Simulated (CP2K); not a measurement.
**PM6 run of CH3AlF2O (SMILES C[O][Al]([F])[F])**

What is the energy difference between two shapes of CH3AlF2O at PM6? 

Program for the calculation: CP2K 2026.2.

1 further run of the same task is left out (it didn't finish).

## Step 1: The system as given

CH3AlF2O has 8 atoms, charge 0, and is taken as a singlet. SMILES: `C[O][Al]([F])[F]`. Geometry: relaxed at PBE0-D4/def2-TZVP.

Bond lengths: C1–O2 1.401 Å, O2–Al3 1.661 Å, Al3–F4 1.634 Å, Al3–F5 1.639 Å, C1–H6 1.095 Å, C1–H7 1.094 Å, C1–H8 1.094 Å. Angles: C1–O2–Al3 136.9°, O2–Al3–F4 119.6°, O2–Al3–F5 122.1°, F4–Al3–F5 118.3°, O2–C1–H6 112.5°, O2–C1–H7 109.7°, O2–C1–H8 109.7°, H6–C1–H7 108.4°, H6–C1–H8 108.4°, H7–C1–H8 108.1°.

## Step 2: Energy and gradient at PM6

Input file molecule.inp:

```
&GLOBAL
  PROJECT_NAME molecule
  RUN_TYPE ENERGY_FORCE
  PRINT_LEVEL MEDIUM
&END GLOBAL

&FORCE_EVAL
  METHOD Quickstep
  &DFT
    &QS
      METHOD PM6
      EPS_DEFAULT 1.0E-10
      &SE
        &COULOMB
          CUTOFF [angstrom] 50
          RC_RANGE [angstrom] 0
        &END COULOMB
        &EXCHANGE
          CUTOFF [angstrom] 50
          RC_RANGE [angstrom] 0
        &END EXCHANGE
      &END SE
    &END QS
    &POISSON
      PERIODIC NONE
      POISSON_SOLVER ANALYTIC
    &END POISSON
    &SCF
      SCF_GUESS ATOMIC
      EPS_SCF 1.0E-07
      MAX_SCF 80
      ADDED_MOS 8
      &DIAGONALIZATION
        ALGORITHM STANDARD
      &END DIAGONALIZATION
      &MIXING
        METHOD DIRECT_P_MIXING
        ALPHA 0.4
      &END MIXING
    &END SCF
    &PRINT
      &MOMENTS
        PERIODIC F
        REFERENCE COM
        MAX_MOMENT 1
      &END MOMENTS
      &MO ON
        ENERGIES T
        OCCUPATION_NUMBERS T
        NDIGITS 6
        &EACH
          QS_SCF 0
        &END EACH
        ADD_LAST NUMERIC
      &END MO
      &HIRSHFELD OFF
      &END HIRSHFELD
    &END PRINT
  &END DFT
  &SUBSYS
    &CELL
      ABC 10.7 12.1 11.8
      PERIODIC NONE
    &END CELL
    &COORD
      C     -0.239000     0.900700     0.881500
      O     -0.459800    -0.316300     0.222600
      Al     0.227600    -1.156300    -1.035300
      F     -0.392600    -2.602700    -1.474500
      F      1.520300    -0.581200    -1.861800
      H      0.609600     1.454200     0.465200
      H     -0.042800     0.715700     1.941600
      H     -1.131100     1.528900     0.804800
    &END COORD
    &TOPOLOGY
      &CENTER_COORDINATES
      &END CENTER_COORDINATES
    &END TOPOLOGY
  &END SUBSYS
  &PRINT
    &FORCES ON
    &END FORCES
  &END PRINT
&END FORCE_EVAL
```

On the command line:

```
$ OMP_NUM_THREADS=1 cp2k.psmp -i molecule.inp > molecule.out 2>&1
```

What it wrote:

```text
CP2K| version string:                                       CP2K version 2026.2
[...]
 GLOBAL| Method name                                                        CP2K
[...]
 GLOBAL| Run type                                                   ENERGY_FORCE
[...]
                             - Atoms:                                          8
[...]
                             - Spherical basis functions:                     28
[...]
 Number of electrons:                                                         30
[...]
     1 P_Mix/Diag. 0.40E+00    0.0     0.76142352       -47.7436363372 -4.77E+01
[...]
    20 DIIS/Diag.  0.27E-07    0.0     0.00000007       -53.4136186130 -7.82E-14
  *** SCF run converged in    20 steps ***
  Core-core repulsion energy [eV]:                           1892.95999525212756
  Core Hamiltonian energy [eV]:                             -2475.82896764121733
  Two-electron integral energy [eV]:                        -1741.17901371152561
  Electronic energy [eV]:                                   -3346.41847449697980
  Total energy [eV]:                                        -1453.45847924485247
  Atomic reference energy [eV]:                              1442.30345590756679
  Heat of formation [kcal/mol]:                              -257.24096961657926
[...]
 SE_DIPOLE| Moment [Debye]          0.00507931      -2.31378445      -1.65857774
 SE_DIPOLE| Derivative [a.u.]       0.00000000       0.00000000       0.00000000
 ENERGY| Total FORCE_EVAL ( QS ) energy [hartree]            -53.413618612956242
 FORCES| Atomic forces [hartree/bohr]
 FORCES|   Atom     x               y               z               |f|
 FORCES|      1  2.27246098E-02  1.59315530E-02 -1.02703899E-02   2.95922825E-02
 FORCES|      2 -4.04512245E-02 -5.14951409E-03  3.49929575E-02   5.37338453E-02
 FORCES|      3  2.30379037E-02 -9.61164708E-03 -2.88906172E-02   3.81811018E-02
 FORCES|      4  4.92563919E-03  1.25028060E-02  4.20656427E-03   1.40810959E-02
 FORCES|      5 -6.74706235E-03 -3.78142615E-03  3.75438479E-03   8.59752518E-03
 FORCES|      6  2.45659529E-03  2.58591824E-03 -5.15564637E-04   3.60383690E-03
 FORCES|      7 -3.28421668E-04 -8.20682807E-03  1.12135925E-03   8.28959193E-03
 FORCES|      8 -5.61803952E-03 -4.27086185E-03 -4.39869398E-03   8.31571630E-03
 FORCES| Sum     4.12864187E-16  5.55111512E-16  5.27355937E-16
 FORCES| Total atomic force                                       8.69890747E-16
[...]
```

It took 0.44 s on 1 thread of Arm Neoverse N1, shared host; peak memory 0.14 GiB.

## Step 3: The distorted shape

Input file run.inp:

```
&GLOBAL
  PROJECT_NAME run
  RUN_TYPE ENERGY_FORCE
  PRINT_LEVEL MEDIUM
&END GLOBAL

&FORCE_EVAL
  METHOD Quickstep
  &DFT
    &QS
      METHOD PM6
      EPS_DEFAULT 1.0E-10
      &SE
        &COULOMB
          CUTOFF [angstrom] 50
          RC_RANGE [angstrom] 0
        &END COULOMB
        &EXCHANGE
          CUTOFF [angstrom] 50
          RC_RANGE [angstrom] 0
        &END EXCHANGE
      &END SE
    &END QS
    &POISSON
      PERIODIC NONE
      POISSON_SOLVER ANALYTIC
    &END POISSON
    &SCF
      SCF_GUESS ATOMIC
      EPS_SCF 1.0E-07
      MAX_SCF 80
      ADDED_MOS 8
      &DIAGONALIZATION
        ALGORITHM STANDARD
      &END DIAGONALIZATION
      &MIXING
        METHOD DIRECT_P_MIXING
        ALPHA 0.4
      &END MIXING
    &END SCF
    &PRINT
      &MOMENTS
        PERIODIC F
        REFERENCE COM
        MAX_MOMENT 1
      &END MOMENTS
      &MO ON
        ENERGIES T
        OCCUPATION_NUMBERS T
        NDIGITS 6
        &EACH
          QS_SCF 0
        &END EACH
        ADD_LAST NUMERIC
      &END MO
      &HIRSHFELD OFF
      &END HIRSHFELD
    &END PRINT
  &END DFT
  &SUBSYS
    &CELL
      ABC 10.7 12.2 11.9
      PERIODIC NONE
    &END CELL
    &COORD
      C     -0.284407     1.067693     0.818777
      O     -0.326595    -0.410913     0.219997
      Al     0.168452    -1.120870    -0.929526
      F     -0.352161    -2.746239    -1.551338
      F      1.473536    -0.667112    -1.912429
      H      0.608243     1.318175     0.447962
      H     -0.190843     0.585866     1.993789
      H     -1.186515     1.465887     0.814859
    &END COORD
    &TOPOLOGY
      &CENTER_COORDINATES
      &END CENTER_COORDINATES
    &END TOPOLOGY
  &END SUBSYS
  &PRINT
    &FORCES ON
    &END FORCES
  &END PRINT
&END FORCE_EVAL
```

On the command line:

```
$ OMP_NUM_THREADS=1 cp2k.psmp -i run.inp -o run.out
```

What it wrote:

```text
CP2K| version string:                                       CP2K version 2026.2
[...]
 GLOBAL| Method name                                                        CP2K
[...]
 GLOBAL| Run type                                                   ENERGY_FORCE
[...]
                             - Atoms:                                          8
[...]
                             - Spherical basis functions:                     28
[...]
 Number of electrons:                                                         30
[...]
     1 P_Mix/Diag. 0.40E+00    0.0     0.77742832       -47.6466404651 -4.76E+01
[...]
    18 DIIS/Diag.  0.61E-07    0.0     0.00000008       -53.2882927335 -9.02E-13
  *** SCF run converged in    18 steps ***
  Core-core repulsion energy [eV]:                           1872.98820036304755
  Core Hamiltonian energy [eV]:                             -2486.16241722580071
  Two-electron integral energy [eV]:                        -1673.74794353566199
  Electronic energy [eV]:                                   -3323.03638899363159
  Total energy [eV]:                                        -1450.04818863058426
  Atomic reference energy [eV]:                              1442.30345590756679
  Heat of formation [kcal/mol]:                              -178.59779355468746
[...]
 SE_DIPOLE| Moment [Debye]          1.31615665      -5.25369880      -4.74106949
 SE_DIPOLE| Derivative [a.u.]       0.00000000       0.00000000       0.00000000
 ENERGY| Total FORCE_EVAL ( QS ) energy [hartree]            -53.288292733455016
 FORCES| Atomic forces [hartree/bohr]
 FORCES|   Atom     x               y               z               |f|
 FORCES|      1  2.71200814E-02 -1.23632541E-01  5.92834904E-02   1.39767794E-01
 FORCES|      2 -1.27059017E-01  1.64236839E-01  2.55480343E-01   3.29223235E-01
 FORCES|      3  1.10328114E-01 -2.03498570E-01 -2.89210888E-01   3.70441491E-01
 FORCES|      4  2.41218501E-02  8.41834243E-02  3.52601868E-02   9.44033546E-02
 FORCES|      5 -2.84433561E-02 -8.61806339E-03  2.01035653E-02   3.58810376E-02
 FORCES|      6  3.51080580E-02  3.69525902E-02 -1.18863254E-02   5.23388420E-02
 FORCES|      7  4.31344810E-04  2.82936047E-02 -5.17305697E-02   5.89641074E-02
 FORCES|      8 -4.16070754E-02  2.20827166E-02 -1.72998030E-02   5.01804571E-02
 FORCES| Sum     3.19189120E-16  1.94289029E-16  4.16333634E-17
 FORCES| Total atomic force                                       3.75983055E-16
[...]
```

It took 0.44 s on 1 thread of Arm Neoverse N1, shared host; peak memory 0.14 GiB.

## Step 4: Outcome

At PM6:

| quantity | value |
| --- | --- |
| first shape: total energy | -53.41362 Eh |
| first shape: dipole moment | 2.85 D |
| first shape: HOMO energy | -11.13 eV |
| first shape: LUMO energy | 0.97 eV |
| first shape: HOMO–LUMO gap | 12.09 eV |
| first shape: heat of formation at this unrelaxed shape | -257.2 kcal/mol |
| first shape: largest force on an atom | 2.763 eV/Å |
| distorted shape: total energy | -53.28829 Eh |
| distorted shape: dipole moment | 7.20 D |
| distorted shape: HOMO energy | -12.37 eV |
| distorted shape: LUMO energy | -0.58 eV |
| distorted shape: HOMO–LUMO gap | 11.79 eV |
| distorted shape: heat of formation at this unrelaxed shape | -178.6 kcal/mol |
| distorted shape: largest force on an atom | 19.049 eV/Å |
| energy change with the atoms displaced | 3.410 eV |

**Reading.** With the atoms displaced the energy rises by 3.41 eV (329 kJ/mol). The first shape isn't relaxed at this level, so the change isn't measured from a minimum. The largest force (first shape) is 2.76 eV/Å: the shape isn't a stationary point for this species at this level.
